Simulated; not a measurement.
# Ga3BAs4: a closer look at a trial structure, part 2 of 2

Aim: for this structure of Ga3BAs4, compute bands, density of states and charges, tighten the relaxation and test it by its phonons.

DFT PBE, scalar-relativistic, plane waves, PAW. Earlier steps stand in the parts before.

### 5 A stricter relaxation, on the response runs' mesh and smearing

Contents of input.yaml:

```yaml
crystal:
  lattice:
    - [-2.7587038, 2.7587038, 5.4755627]
    - [2.7587038, -2.7587038, 5.4755627]
    - [2.7587038, 2.7587038, -5.4755627]
  atoms:
    - { symbol: Ga, position: [0.0, 0.0, 0.0] }
    - { symbol: Ga, position: [0.25, 0.75, 0.5] }
    - { symbol: Ga, position: [0.75, 0.25, 0.5] }
    - { symbol: B, position: [0.5, 0.5, 0.0] }
    - { symbol: As, position: [0.605669, 0.605669, 0.440704] }
    - { symbol: As, position: [0.164965, 0.164965, 0.559296] }
    - { symbol: As, position: [0.835035, 0.394331, 0.0] }
    - { symbol: As, position: [0.394331, 0.835035, 0.0] }
basis:
  ecutwfc: 420
kpoints:
  mp_grid: { grid: [8, 8, 8] }
hamiltonian:
  xc: pbe
scf:
  occupations: { method: fixed }
output:
  forces: true
  stress: true
  eigenvalues: true
relax:
  adjacent_minimum: "off"
  f_tol: 0.001
  max_steps: 60
  cell: { stress_tol: 0.01 }
```

Run with:

```bash
$ dft run input.yaml --threads 4 --pin off --max-ram 8192MiB --backend cpu --events-out ev --progress --plain --runs-dir out
```

Output, shortened:

```text
Warning: RAYON_NUM_THREADS=4 ignored (pool sized by the plan → 4); use --threads N
[...]
Pseudopotentials: kind: paw
Pseudopotential: Ga, paw, valence charge 13, recommended cutoff 420 eV (normal), Ga.paw
Pseudopotential: B, paw, valence charge 3, recommended cutoff 420 eV (normal), B.paw
Pseudopotential: As, paw, valence charge 15, recommended cutoff 420 eV (normal), As.paw
Functional definition: PBE
[...]
Crystal: 8 atoms, lattice volume = 166.686 Å³
Basis set: ecut = 420 eV, 3243 PW (Γ), exchange–correlation on 90×90×90 points (8 copies of the dense FFT grid, shifted against one another)
Bands: 62, of which v1, the nominal top of the filled ones, is band 51 counted from 1 (50 counted from 0)
Symmetry: 8 space group operations
Space group: I-42m (ITA 121), of the structure as read, at distance tolerance 5.5e-5 Å
k-points: 59 of 512 (time reversal used)
[...]
  P = ⅓ Tr σ = 0.0065 GPa (0.065 kbar)
--- Band table (eV; the first three rows and the last of 59) ---
[...]
--- Relaxed structure (1 steps of the walk, 1 accepted, 1 SCFs on fresh bases) ---
  F+E_penalty+E_count = -30931.09720850 eV   max|allowed force component| = 8.224e-4 eV/Å   (the final SCF, on the basis selected at the relaxed cell)
  cell:  # Å, volume = 166.6859 Å³
    - [-2.7587038, 2.7587038, 5.4755627]
    - [2.7587038, -2.7587038, 5.4755627]
    - [2.7587038, 2.7587038, -5.4755627]
  atoms:
    - { symbol: Ga, position: [0.0, 0.0, 0.0] }
    - { symbol: Ga, position: [0.24999999999999994, 0.7499999999999999, 0.4999999999999999] }
    - { symbol: Ga, position: [0.7499999999999999, 0.24999999999999994, 0.4999999999999999] }
    - { symbol: B, position: [0.49999999999999994, 0.49999999999999994, 0.0] }
    - { symbol: As, position: [0.6056689999999999, 0.6056689999999999, 0.44070399999999993] }
    - { symbol: As, position: [0.16496500000000003, 0.16496500000000003, 0.559296] }
    - { symbol: As, position: [0.835035, 0.394331, 0.0] }
    - { symbol: As, position: [0.394331, 0.835035, 0.0] }
```

Run time: 41 s. Hardware: 4 threads of Arm Neoverse V2, shared host; peak memory 0.83 GiB.

The steps of the relaxation:

```
step  E - E(step 1) (eV/cell)  largest force component (eV/Å)  pressure (GPa)  volume (Å³)
   1                   0.0000                          0.0008            0.01       166.69
   2                   0.0000                          0.0008            0.01       166.69
```

Step 1 is the start. Step 2 repeats the geometry before it on a plane-wave basis chosen anew for that cell, so its energy need not be comparable with the rows above.

Lengths and angles in the start's conventional setting:

|  | before | after | change |
| --- | --- | --- | --- |
| a (Å) | 5.517 | 5.517 | 0.0 % |
| b (Å) | 5.517 | 5.517 | 0.0 % |
| c (Å) | 10.951 | 10.951 | 0.0 % |
| volume (Å³/atom) | 20.84 | 20.84 | 0.0 % |
| shortest distance (Å) | 2.129 | 2.129 | 0.0 % |
| space group (0.01 Å) | I-42m | I-42m | same |

The run keeps the 8 symmetry operations of the start, so it could not have lowered the symmetry.

### 6 Changing settings: occupations.method gaussian, occupations.width 0.15

Changes to input.yaml since step 5:

```diff
@@ -21,11 +21,6 @@
 scf:
-  occupations: { method: fixed }
+  occupations: { method: gaussian, width: 0.15 }
 output:
   forces: true
+  eigenvalues: true
   stress: true
-  eigenvalues: true
-relax:
-  adjacent_minimum: "off"
-  f_tol: 0.001
-  max_steps: 60
-  cell: { stress_tol: 0.01 }
```

Run with:

```bash
$ dft run input.yaml --threads 4 --pin off --max-ram 8192MiB --backend cpu --events-out ev --progress --plain --runs-dir out
```

Output, shortened:

```text
Warning: RAYON_NUM_THREADS=4 ignored (pool sized by the plan → 4); use --threads N
[...]
[... 5 set-up lines as earlier in the session ...]
[...]
Crystal: 8 atoms, lattice volume = 166.686 Å³
Basis set: ecut = 420 eV, 3243 PW (Γ), exchange–correlation on 90×90×90 points (8 copies of the dense FFT grid, shifted against one another)
Bands: 62, of which v1, the nominal top of the filled ones, is band 51 counted from 1 (50 counted from 0)
[... 2 set-up lines as earlier in the session ...]
k-points: 59 of 512 (time reversal used)
[...]
SCF converged after 7 iterations
Free energy (F): -30931.097209 eV
[...]
E sigma→0 (E₀):  -30931.097207 eV
Entropy (-TS):   -0.000004 eV (-0.001 meV/atom)
Fermi energy:    8.787768 eV
[...]
--- Forces (eV/Å), atoms counted from 1 ---
  atom   1  Ga    -0.00000000     0.00000000     0.00000000
  atom   2  Ga    -0.00000000     0.00000000     0.00000000
  atom   3  Ga    -0.00000000    -0.00000000     0.00000000
  atom   4  B     -0.00000000     0.00000000     0.00000000
  atom   5  As     0.00000484     0.00000484    -0.00084232
  atom   6  As    -0.00000484    -0.00000484    -0.00084232
  atom   7  As    -0.00000484     0.00000484     0.00084232
  atom   8  As     0.00000484    -0.00000484     0.00084232
[...]
--- Stress (GPa, compression-positive) ---
        0.005401       0.000000       0.000000
        0.000000       0.005401      -0.000000
        0.000000      -0.000000       0.007769
  P = ⅓ Tr σ = 0.0062 GPa (0.062 kbar)
--- Band table (eV; the first three rows and the last of 59) ---
[...]
```

It took 15 s on 4 threads of Arm Neoverse V2, shared host; peak memory 0.79 GiB.

```csv
run,ending,energy change,pressure (GPa),gap (eV),force (eV/Å),cycles,time
step 5,converged,0,0.0,0.66,0.00,14,41 s
variant,converged,0.0 meV/atom (σ→0),0.0,0.66,0.00,7,15 s
```

Changing the smearing leaves the energy as it was (0.0 meV/atom).

### 7 Force constants and dispersion

Changes to input.yaml since step 5:

```diff
@@ -23,9 +23,16 @@
 output:
-  forces: true
-  stress: true
   eigenvalues: true
-relax:
-  adjacent_minimum: "off"
-  f_tol: 0.001
-  max_steps: 60
-  cell: { stress_tol: 0.01 }
+phonons:
+  method: dfpt
+  dielectric: true
+  rigid_motions: translations
+  eigenvectors: true
+  qmesh: [2, 2, 2]
+  temperatures: { t_max: 1000, t_step: 100 }
+  qpath:
+    path:
+      - [[0.0, 0.0, 0.0], [0.0, 0.0, 0.5], [0.25, 0.25, 0.25], [0.0, 0.5, 0.0], [0.0, 0.0, 0.0], [0.5, 0.5, -0.5], [0.31345891, 0.68654109, -0.31345891]]
+      - [[-0.31345891, 0.31345891, 0.31345891], [0.0, 0.0, 0.0]]
+      - [[0.0, 0.0, 0.5], [-0.12691783, 0.12691783, 0.5]]
+      - [[0.5, 0.5, -0.12691783], [0.5, 0.5, -0.5]]
+    npoints: 8
```

Run with:

```bash
$ dft run input.yaml --threads 4 --pin off --max-ram 8192MiB --backend cpu --events-out ev --progress --plain --runs-dir out
```

Output:

```text
Warning: phonons: the dynamical matrix that this run interpolates holds no multipole term above the dipole-dipole one, and a site of this crystal is no centre of inversion, so its interpolated transverse optical and acoustic branches and sound speeds can stay off near Gamma, and the density of states and the thermodynamics with them. What a run solves at a wave vector of phonons.qpoints, Gamma apart, where the deck admits one, is free of this, and under fd what a larger phonons.supercell samples
Warning: RAYON_NUM_THREADS=4 ignored (pool sized by the plan → 4); use --threads N
[... 10 set-up lines as earlier in the session ...]
Crystal: 8 atoms, lattice volume = 166.686 Å³
Basis set: ecut = 420 eV, 3243 PW (Γ), exchange–correlation on 90×90×90 points (8 copies of the dense FFT grid, shifted against one another)
Bands: 62, of which v1, the nominal top of the filled ones, is band 51 counted from 1 (50 counted from 0)
[... 1 set-up line as earlier in the session ...]
k-points: 260 of 512 (irreducible under 1 space group operation, time reversal used)
[... 10 set-up lines as earlier in the session ...]
SCF iter   1: F=—  HF=-30931.101912 eV  |F-HF|=—  |Δ(HF+E_count)|=         —  Δρ=1.87e-3  dr2=9.58e-3  ethr=1.77e-3  ⟨swp⟩=5.0  Hψ=49914  notcnv=0  defer=2261
preconditioner: auto → Resta (q_TF=auto, 2.514 Å⁻¹)  ε∞=3.7  [insulator: Δε(μ)=0.666 eV  Ē_g=13.809 eV  n_scr=36 (ndim 8)  ℏωp=22.6 eV  f_vac=0.051  ε∞_Penn≈3.7]
SCF iter   2: F=—  HF=-30931.097319 eV  |F-HF|=—  |Δ(HF+E_count)|=   4.59e-3  Δρ=1.06e-3  dr2=2.27e-3  ethr=9.39e-6  ⟨swp⟩=2.0  Hψ=27278  notcnv=0  defer=2339
SCF iter   3: F=—  HF=-30931.097366 eV  |F-HF|=—  |Δ(HF+E_count)|=   4.69e-5  Δρ=5.34e-4  dr2=4.16e-4  ethr=2.22e-6  ⟨swp⟩=2.0  Hψ=23340  notcnv=0  defer=2340
SCF iter   4: F=—  HF=-30931.097158 eV  |F-HF|=—  |Δ(HF+E_count)|=   2.08e-4  Δρ=1.78e-4  dr2=5.62e-5  ethr=4.08e-7  ⟨swp⟩=2.0  Hψ=23120  notcnv=0  defer=2326
SCF iter   5: F=—  HF=-30931.097192 eV  |F-HF|=—  |Δ(HF+E_count)|=   3.43e-5  Δρ=6.86e-5  dr2=6.47e-6  ethr=5.51e-8  ⟨swp⟩=2.0  Hψ=28020  notcnv=0  defer=1360
SCF iter   6: F=—  HF=-30931.097208 eV  |F-HF|=—  |Δ(HF+E_count)|=   1.57e-5  Δρ=2.36e-5  dr2=1.03e-6  ethr=6.35e-9  ⟨swp⟩=2.0  Hψ=28020  notcnv=0  defer=1360
SCF iter   7: F=—  HF=-30931.097208 eV  |F-HF|=—  |Δ(HF+E_count)|=   1.50e-7  Δρ=8.12e-6  dr2=9.71e-8  ethr=1.01e-9  ⟨swp⟩=2.0  Hψ=28020  notcnv=0  defer=1360
SCF iter   8: F=—  HF=-30931.097209 eV  |F-HF|=—  |Δ(HF+E_count)|=   2.07e-7  Δρ=3.07e-6  dr2=1.65e-8  ethr=9.52e-11  ⟨swp⟩=2.0  Hψ=22820  notcnv=0  defer=1360
SCF iter   9: F=—  HF=-30931.097209 eV  |F-HF|=—  |Δ(HF+E_count)|=   1.78e-9  Δρ=1.42e-6  dr2=2.27e-9  ethr=1.62e-11  ⟨swp⟩=2.0  Hψ=22820  notcnv=0  defer=1360
SCF iter  10: F=—  HF=-30931.097209 eV  |F-HF|=—  |Δ(HF+E_count)|=   1.32e-9  Δρ=4.67e-7  dr2=3.69e-10  ethr=2.22e-12  ⟨swp⟩=2.0  Hψ=28020  notcnv=0  defer=1360
[... 1 line left out ...]
SCF 1 converged in 11 iterations: F = -30931.097209 eV  dr2 = 6.29e-11
NSCF: frozen V_eff on 3 k-points
DFPT response loops at Γ: preconditioner auto → Resta (q_TF=auto, 2.514 Å⁻¹)  ε∞=9.5 (no band partly filled); β = 1.00, the filter's whole step (`scf.mixing.beta` (0.50) is not read by the response loops at its default; to damp them type it under 1.00, their step now; it binds the ground state too); Broyden in place of MSR1
── the response to a field inside a basis, on 12×12×14 k-points: an SCF that follows is theirs, and a resumed run solves both again ──
Bands: 52, of which v1, the nominal top of the filled ones, is band 51 counted from 1 (50 counted from 0)
k-points: 546
Initial density: handed on by an earlier stage of this run
Initial wavefunctions: pseudopotential atomic-orbital guess (no wavefunctions were taken with the density)
Eigensolver: Dense (546 Hₖ)
[... 1 line left out ...]
preconditioner: auto → Resta (q_TF=auto, 2.514 Å⁻¹)  ε∞=4.7  [insulator: Δε(μ)=0.698 eV  Ē_g=11.734 eV  n_scr=36 (ndim 8)  ℏωp=22.6 eV  f_vac=0.048  ε∞_Penn≈4.7]
[... 5 lines left out ...]
SCF 1 converged in 6 iterations: F = -30930.858156 eV  dr2 = 6.42e-9
── the response to a field inside a basis, on 12×12×14 k-points: an SCF that follows is theirs, and a resumed run solves both again ──
Eigensolver: Dense (546 Hₖ)
[... 2 lines left out ...]
SCF iter   3: F=—  HF=-30930.858151 eV  |F-HF|=—  |Δ(HF+E_count)|=   4.42e-5  Δρ=9.63e-5  dr2=1.09e-5  ethr=4.34e-8
SCF iter   4: F=—  HF=-30930.858155 eV  |F-HF|=—  |Δ(HF+E_count)|=   3.82e-6  Δρ=2.03e-5  dr2=1.02e-6  ethr=1.06e-8
SCF iter   5: F=—  HF=-30930.858156 eV  |F-HF|=—  |Δ(HF+E_count)|=   1.12e-6  Δρ=6.19e-6  dr2=1.18e-7  ethr=1.00e-9
SCF iter   6: F=-30930.858156 eV  HF=-30930.858156 eV  |F-HF|=2.81e-9  |Δ(HF+E_count)|=   3.98e-8  Δρ=1.84e-6  dr2=6.42e-9  ethr=1.15e-10
SCF 1 converged in 6 iterations: F = -30930.858156 eV  dr2 = 6.42e-9
── the response to a field inside a basis, on 10×10×12 k-points: an SCF that follows is theirs, and a resumed run solves both again ──
k-points: 330
Eigensolver: Dense (330 Hₖ)
SCF iter   1: F=—  HF=-30930.857501 eV  |F-HF|=—  |Δ(HF+E_count)|=         —  Δρ=4.38e-4  dr2=1.48e-4  ethr=1.00e-1
preconditioner: auto → Resta (q_TF=auto, 2.514 Å⁻¹)  ε∞=4.7  [insulator: Δε(μ)=0.700 eV  Ē_g=11.734 eV  n_scr=36 (ndim 8)  ℏωp=22.6 eV  f_vac=0.048  ε∞_Penn≈4.7]
SCF iter   2: F=—  HF=-30930.857573 eV  |F-HF|=—  |Δ(HF+E_count)|=   7.13e-5  Δρ=2.34e-4  dr2=4.44e-5  ethr=1.45e-7
SCF iter   3: F=—  HF=-30930.857617 eV  |F-HF|=—  |Δ(HF+E_count)|=   4.44e-5  Δρ=9.61e-5  dr2=1.08e-5  ethr=4.35e-8
SCF iter   4: F=—  HF=-30930.857621 eV  |F-HF|=—  |Δ(HF+E_count)|=   3.64e-6  Δρ=2.03e-5  dr2=1.03e-6  ethr=1.06e-8
SCF iter   5: F=—  HF=-30930.857622 eV  |F-HF|=—  |Δ(HF+E_count)|=   1.13e-6  Δρ=6.16e-6  dr2=1.17e-7  ethr=1.01e-9
SCF iter   6: F=-30930.857622 eV  HF=-30930.857622 eV  |F-HF|=2.81e-9  |Δ(HF+E_count)|=   3.94e-8  Δρ=1.83e-6  dr2=6.38e-9  ethr=1.14e-10
SCF 1 converged in 6 iterations: F = -30930.857622 eV  dr2 = 6.38e-9
DFPT response loops at Γ: preconditioner auto → Resta (q_TF=auto, 2.514 Å⁻¹)  ε∞=9.3 (no band partly filled); β = 1.00, the filter's whole step (`scf.mixing.beta` (0.50) is not read by the response loops at its default; to damp them type it under 1.00, their step now; it binds the ground state too); Broyden in place of MSR1
WARN: field response: inside a basis, on 10×10×12 points, memory doesn't hold the 12×12×14 that were asked: take ε∞, Z* and everything formed from them with what they may err, as stated (eps_inf_uncertainty, zstar_uncertainty_e), and compare with field_mesh: kpoints on a denser kpoints.mp_grid
WARN: field response: ε∞ stands inside a basis, on 10×10×12 points; the force constants stand on the 8×8×8 k-mesh, whose period is 9.12 times the interband length at k = (0.0000, 0.0000, 0.0000), direct gap 0.661 eV, under 14: take them and everything formed from them as unconverged, and compare with a denser kpoints.mp_grid
phonons.qmesh, q = [0.0000, 0.0000, -0.5000]: its response loops start from zero, take more passes and end by a threshold: the memory limit or budget leaves too little room for the subspace of the ground state's own states beside the solves, or none could be made (phonons.method)
NSCF: frozen V_eff on 59 k-points
NSCF: frozen V_eff on 520 k-points
DFPT response loops at q = (0, 0, -0.5) (fractional): preconditioner auto → Resta (q_TF=auto, 2.514 Å⁻¹)  ε∞=9.5 (no band partly filled); β = 1.00, the filter's whole step (`scf.mixing.beta` (0.50) is not read by the response loops at its default; to damp them type it under 1.00, their step now; it binds the ground state too); Broyden in place of MSR1
```

It took 43 min on 4 threads of Arm Neoverse V2, shared host.

Time ran out before the run ended; nothing from it is used below.

### 8 Phonons at the zone centre

Changes to input.yaml since step 7:

```diff
@@ -29,10 +29 @@
   eigenvectors: true
-  qmesh: [2, 2, 2]
-  temperatures: { t_max: 1000, t_step: 100 }
-  qpath:
-    path:
-      - [[0.0, 0.0, 0.0], [0.0, 0.0, 0.5], [0.25, 0.25, 0.25], [0.0, 0.5, 0.0], [0.0, 0.0, 0.0], [0.5, 0.5, -0.5], [0.31345891, 0.68654109, -0.31345891]]
-      - [[-0.31345891, 0.31345891, 0.31345891], [0.0, 0.0, 0.0]]
-      - [[0.0, 0.0, 0.5], [-0.12691783, 0.12691783, 0.5]]
-      - [[0.5, 0.5, -0.12691783], [0.5, 0.5, -0.5]]
-    npoints: 8
```

Run with:

```bash
$ dft run input.yaml --threads 4 --pin off --max-ram 8192MiB --backend cpu --events-out ev --progress --plain --runs-dir out
```

Output:

```text
Warning: RAYON_NUM_THREADS=4 ignored (pool sized by the plan → 4); use --threads N
[... 10 set-up lines as earlier in the session ...]
Crystal: 8 atoms, lattice volume = 166.686 Å³
Basis set: ecut = 420 eV, 3243 PW (Γ), exchange–correlation on 90×90×90 points (8 copies of the dense FFT grid, shifted against one another)
Bands: 62, of which v1, the nominal top of the filled ones, is band 51 counted from 1 (50 counted from 0)
[... 1 set-up line as earlier in the session ...]
k-points: 260 of 512 (irreducible under 1 space group operation, time reversal used)
[... 10 set-up lines as earlier in the session ...]
SCF iter   1: F=—  HF=-30931.101912 eV  |F-HF|=—  |Δ(HF+E_count)|=         —  Δρ=1.87e-3  dr2=9.58e-3  ethr=1.77e-3  ⟨swp⟩=5.0  Hψ=49914  notcnv=0  defer=2261
preconditioner: auto → Resta (q_TF=auto, 2.514 Å⁻¹)  ε∞=3.7  [insulator: Δε(μ)=0.666 eV  Ē_g=13.809 eV  n_scr=36 (ndim 8)  ℏωp=22.6 eV  f_vac=0.051  ε∞_Penn≈3.7]
SCF iter   2: F=—  HF=-30931.097319 eV  |F-HF|=—  |Δ(HF+E_count)|=   4.59e-3  Δρ=1.06e-3  dr2=2.27e-3  ethr=9.39e-6  ⟨swp⟩=2.0  Hψ=27278  notcnv=0  defer=2339
SCF iter   3: F=—  HF=-30931.097366 eV  |F-HF|=—  |Δ(HF+E_count)|=   4.69e-5  Δρ=5.34e-4  dr2=4.16e-4  ethr=2.22e-6  ⟨swp⟩=2.0  Hψ=23340  notcnv=0  defer=2340
SCF iter   4: F=—  HF=-30931.097158 eV  |F-HF|=—  |Δ(HF+E_count)|=   2.08e-4  Δρ=1.78e-4  dr2=5.62e-5  ethr=4.08e-7  ⟨swp⟩=2.0  Hψ=23120  notcnv=0  defer=2326
SCF iter   5: F=—  HF=-30931.097192 eV  |F-HF|=—  |Δ(HF+E_count)|=   3.43e-5  Δρ=6.86e-5  dr2=6.47e-6  ethr=5.51e-8  ⟨swp⟩=2.0  Hψ=28020  notcnv=0  defer=1360
SCF iter   6: F=—  HF=-30931.097208 eV  |F-HF|=—  |Δ(HF+E_count)|=   1.57e-5  Δρ=2.36e-5  dr2=1.03e-6  ethr=6.35e-9  ⟨swp⟩=2.0  Hψ=28020  notcnv=0  defer=1360
SCF iter   7: F=—  HF=-30931.097208 eV  |F-HF|=—  |Δ(HF+E_count)|=   1.50e-7  Δρ=8.12e-6  dr2=9.71e-8  ethr=1.01e-9  ⟨swp⟩=2.0  Hψ=28020  notcnv=0  defer=1360
SCF iter   8: F=—  HF=-30931.097209 eV  |F-HF|=—  |Δ(HF+E_count)|=   2.07e-7  Δρ=3.07e-6  dr2=1.65e-8  ethr=9.52e-11  ⟨swp⟩=2.0  Hψ=22820  notcnv=0  defer=1360
SCF iter   9: F=—  HF=-30931.097209 eV  |F-HF|=—  |Δ(HF+E_count)|=   1.78e-9  Δρ=1.42e-6  dr2=2.27e-9  ethr=1.62e-11  ⟨swp⟩=2.0  Hψ=22820  notcnv=0  defer=1360
SCF iter  10: F=—  HF=-30931.097209 eV  |F-HF|=—  |Δ(HF+E_count)|=   1.32e-9  Δρ=4.67e-7  dr2=3.69e-10  ethr=2.22e-12  ⟨swp⟩=2.0  Hψ=28020  notcnv=0  defer=1360
SCF iter  11: F=-30931.097209 eV  HF=-30931.097209 eV  |F-HF|=2.91e-11  |Δ(HF+E_count)|=  3.75e-10  Δρ=1.69e-7  dr2=6.29e-11  ethr=1.00e-12  ⟨swp⟩=12.3  Hψ=98091  notcnv=0
SCF 1 converged in 11 iterations: F = -30931.097209 eV  dr2 = 6.29e-11
NSCF: frozen V_eff on 3 k-points
DFPT response loops at Γ: preconditioner auto → Resta (q_TF=auto, 2.514 Å⁻¹)  ε∞=9.5 (no band partly filled); β = 1.00, the filter's whole step (`scf.mixing.beta` (0.50) is not read by the response loops at its default; to damp them type it under 1.00, their step now; it binds the ground state too); Broyden in place of MSR1
```

Wall time 14 min (4 threads of Arm Neoverse V2, shared host).

It was stopped at the time limit.

### 9 Summary of results

The summary covers parts 1 to 2.

| quantity | value |
| --- | --- |
| gap | 0.66 eV, direct on the path |
| Bader charges | Ga +0.65 to +0.66, B +0.18, As -0.53 e |

In words: The gap is 0.66 eV, with the valence top at Γ and the conduction bottom at Γ on the path. Of the projected weight, the top eV of the valence band is As 4p (72 %), and the lowest eV of the conduction band Ga 4p (25 %) and Ga 4s (23 %). The charge transfer is moderate (0.7 e by Bader), and the ELF peak of 0.88 on the B–As line shows directed, polar covalent bonding.
